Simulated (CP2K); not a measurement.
# CH3AlF2 (SMILES [CH3][Al]([F])[F]) at GFN1-xTB

Aim: the energy change on altering one bond length of CH3AlF2 at GFN1-xTB, from 2 runs. 

The calculation is run with CP2K 2026.2.

2 further runs of the same task are left out: 1 that didn't finish, 1 set aside as unsound or not needed.

**1. The structure to begin with**

CH3AlF2: 7 atoms, total charge 0, spin state singlet. SMILES: `[CH3][Al]([F])[F]`. The coordinates come from a PBE0-D4/def2-TZVP relaxation.

Bond lengths: C1–Al2 1.926 Å, Al2–F3 1.644 Å, Al2–F4 1.644 Å, C1–H5 1.091 Å, C1–H6 1.093 Å, C1–H7 1.093 Å. Angles: C1–Al2–F3 121.5°, C1–Al2–F4 122.4°, F3–Al2–F4 116.1°, Al2–C1–H5 111.8°, Al2–C1–H6 110.6°, Al2–C1–H7 110.6°, H5–C1–H6 108.4°, H5–C1–H7 108.4°, H6–C1–H7 106.8°.

**2. A single-point energy at GFN1-xTB**

mol.inp reads:

```
&GLOBAL
  PROJECT mol
  RUN_TYPE ENERGY
  PRINT_LEVEL MEDIUM
&END GLOBAL

&FORCE_EVAL
  METHOD Quickstep
  &DFT
    &QS
      METHOD XTB
      EPS_DEFAULT 1.0E-10
      &XTB
        GFN_TYPE TBLITE
        &TBLITE
          METHOD GFN1
        &END TBLITE
        CHECK_ATOMIC_CHARGES F
      &END XTB
    &END QS
    &POISSON
      PERIODIC NONE
      POISSON_SOLVER ANALYTIC
    &END POISSON
    &SCF
      SCF_GUESS ATOMIC
      EPS_SCF 1.0E-07
      MAX_SCF 150
      ADDED_MOS 4
      &DIAGONALIZATION
        ALGORITHM STANDARD
      &END DIAGONALIZATION
      &MIXING
        METHOD DIRECT_P_MIXING
        ALPHA 0.4
      &END MIXING
    &END SCF
    &PRINT
      &MOMENTS
        PERIODIC F
        REFERENCE COM
        MAX_MOMENT 1
      &END MOMENTS
      &MO ON
        ENERGIES T
        OCCUPATION_NUMBERS T
        NDIGITS 6
        &EACH
          QS_SCF 0
        &END EACH
        ADD_LAST NUMERIC
      &END MO
      &HIRSHFELD OFF
      &END HIRSHFELD
    &END PRINT
  &END DFT
  &SUBSYS
    &CELL
      ABC 10.6 11.7 10.3
      PERIODIC NONE
    &END CELL
    &COORD
      C     -0.253600     0.825900    -0.238700
      Al     0.293100    -0.956200     0.245500
      F      1.513200    -1.219500     1.315500
      F     -0.423400    -2.297600    -0.378600
      H     -1.075800     0.816000    -0.956100
      H     -0.573400     1.384500     0.645100
      H      0.581100     1.378900    -0.678200
    &END COORD
    &TOPOLOGY
      &CENTER_COORDINATES
      &END CENTER_COORDINATES
    &END TOPOLOGY
  &END SUBSYS
&END FORCE_EVAL
```

Command:

```console
$ OMP_NUM_THREADS=1 cp2k.psmp -i mol.inp > mol.out 2>&1
```

What it wrote:

```text
CP2K| version string:                                       CP2K version 2026.2
[...]
 GLOBAL| Method name                                                        CP2K
[...]
 GLOBAL| Run type                                                         ENERGY
[...]
                             - Atoms:                                          7
[...]
                             - Spherical basis functions:                     27
[...]
 Number of electrons:                                                         24
[...]
  *** SCF run converged in    16 steps ***
[...]
  Fermi energy:                                                -0.31455252206191
[...]
 TB_DIPOLE| Moment [Debye]         -1.08210066       3.48383611      -0.95838252
 TB_DIPOLE| Derivative [a.u.]       0.00000000       0.00000000       0.00000000
[...]
 ENERGY| Total FORCE_EVAL ( QS ) energy [hartree]            -15.431439176984940
[...]
```

It took 0.22 s on 1 thread of Arm Neoverse V2, shared host.

**3. The distorted shape at the same level**

run.inp reads:

```
&GLOBAL
 PROJECT_NAME run
 RUN_TYPE ENERGY
 PRINT_LEVEL MEDIUM
&END GLOBAL

&FORCE_EVAL
 METHOD Quickstep
 &DFT
  &QS
   METHOD XTB
   EPS_DEFAULT 1.0E-10
   &XTB
    GFN_TYPE TBLITE
    &TBLITE
     METHOD GFN1
    &END TBLITE
    CHECK_ATOMIC_CHARGES F
   &END XTB
  &END QS
  ! isolated system
  &POISSON
   PERIODIC NONE
   POISSON_SOLVER ANALYTIC
  &END POISSON
  ! SCF settings
  &SCF
   SCF_GUESS ATOMIC
   EPS_SCF 1.0E-07
   MAX_SCF 150
   ADDED_MOS 4
   &DIAGONALIZATION
    ALGORITHM STANDARD
   &END DIAGONALIZATION
   &MIXING
    METHOD DIRECT_P_MIXING
    ALPHA 0.4
   &END MIXING
  &END SCF
  &PRINT
   &MOMENTS
    PERIODIC F
    REFERENCE COM
    MAX_MOMENT 1
   &END MOMENTS
   &MO ON
    ENERGIES T
    OCCUPATION_NUMBERS T
    NDIGITS 6
    &EACH
     QS_SCF 0
    &END EACH
    ADD_LAST NUMERIC
   &END MO
   &HIRSHFELD OFF
   &END HIRSHFELD
  &END PRINT
 &END DFT
 &SUBSYS
  &CELL
   ABC 10.6 12.1 10.3
   PERIODIC NONE
  &END CELL
  &COORD
   C      0.002233     0.379033    -0.945720
   Al     0.548933    -1.403067    -0.461520
   F      1.769033    -1.666367     0.608480
   F     -0.167567    -2.744467    -1.085620
   H     -0.819967     0.369133    -1.663120
   H     -0.573400     1.384500     0.645100
   H      0.836933     0.932033    -1.385220
  &END COORD
  &TOPOLOGY
   &CENTER_COORDINATES
   &END CENTER_COORDINATES
  &END TOPOLOGY
 &END SUBSYS
&END FORCE_EVAL
```

Command:

```console
$ OMP_NUM_THREADS=1 cp2k.psmp -i run.inp > run.out 2>&1
```

What it wrote:

```text
CP2K| version string:                                       CP2K version 2026.2
[...]
 GLOBAL| Method name                                                        CP2K
[...]
 GLOBAL| Run type                                                         ENERGY
[...]
                             - Atoms:                                          7
[...]
                             - Spherical basis functions:                     27
[...]
 Number of electrons:                                                         24
[...]
  *** SCF run converged in    16 steps ***
[...]
  Fermi energy:                                                -0.37904305162394
[...]
 TB_DIPOLE| Moment [Debye]         -1.15105184       3.68967508      -1.03188485
 TB_DIPOLE| Derivative [a.u.]       0.00000000       0.00000000       0.00000000
[...]
 ENERGY| Total FORCE_EVAL ( QS ) energy [hartree]            -15.314797499668153
[...]
```

It took 0.22 s on 1 thread of Arm Neoverse V2, shared host.

**4. Summary of results**

Level: GFN1-xTB.

| quantity | value |
| --- | --- |
| first shape: total energy | -15.43144 Eh |
| first shape: dipole moment (from atomic charges alone) | 3.77 D |
| first shape: HOMO energy | -12.84 eV |
| first shape: LUMO energy | -7.66 eV |
| first shape: HOMO–LUMO gap | 5.17 eV |
| first shape: dispersion energy | -3.51 kJ/mol |
| distorted shape: total energy | -15.31480 Eh |
| distorted shape: dipole moment (from atomic charges alone) | 4.00 D |
| distorted shape: HOMO energy | -12.77 eV |
| distorted shape: LUMO energy | -9.42 eV |
| distorted shape: HOMO–LUMO gap | 3.35 eV |
| distorted shape: dispersion energy | -4.05 kJ/mol |
| energy change with the C1–H6 bond stretched from 1.093 to 1.968 Å | 3.174 eV |

What this shows: With the C1–H6 bond stretched from 1.093 to 1.968 Å the energy rises by 3.17 eV (73 kcal/mol). The first shape isn't relaxed at this level, so the change isn't measured from a minimum. The dipole (first shape) comes from point charges on the atoms alone, without atomic dipoles, so it is partial. The dipole (distorted shape) comes from point charges on the atoms alone, without atomic dipoles, so it is partial.
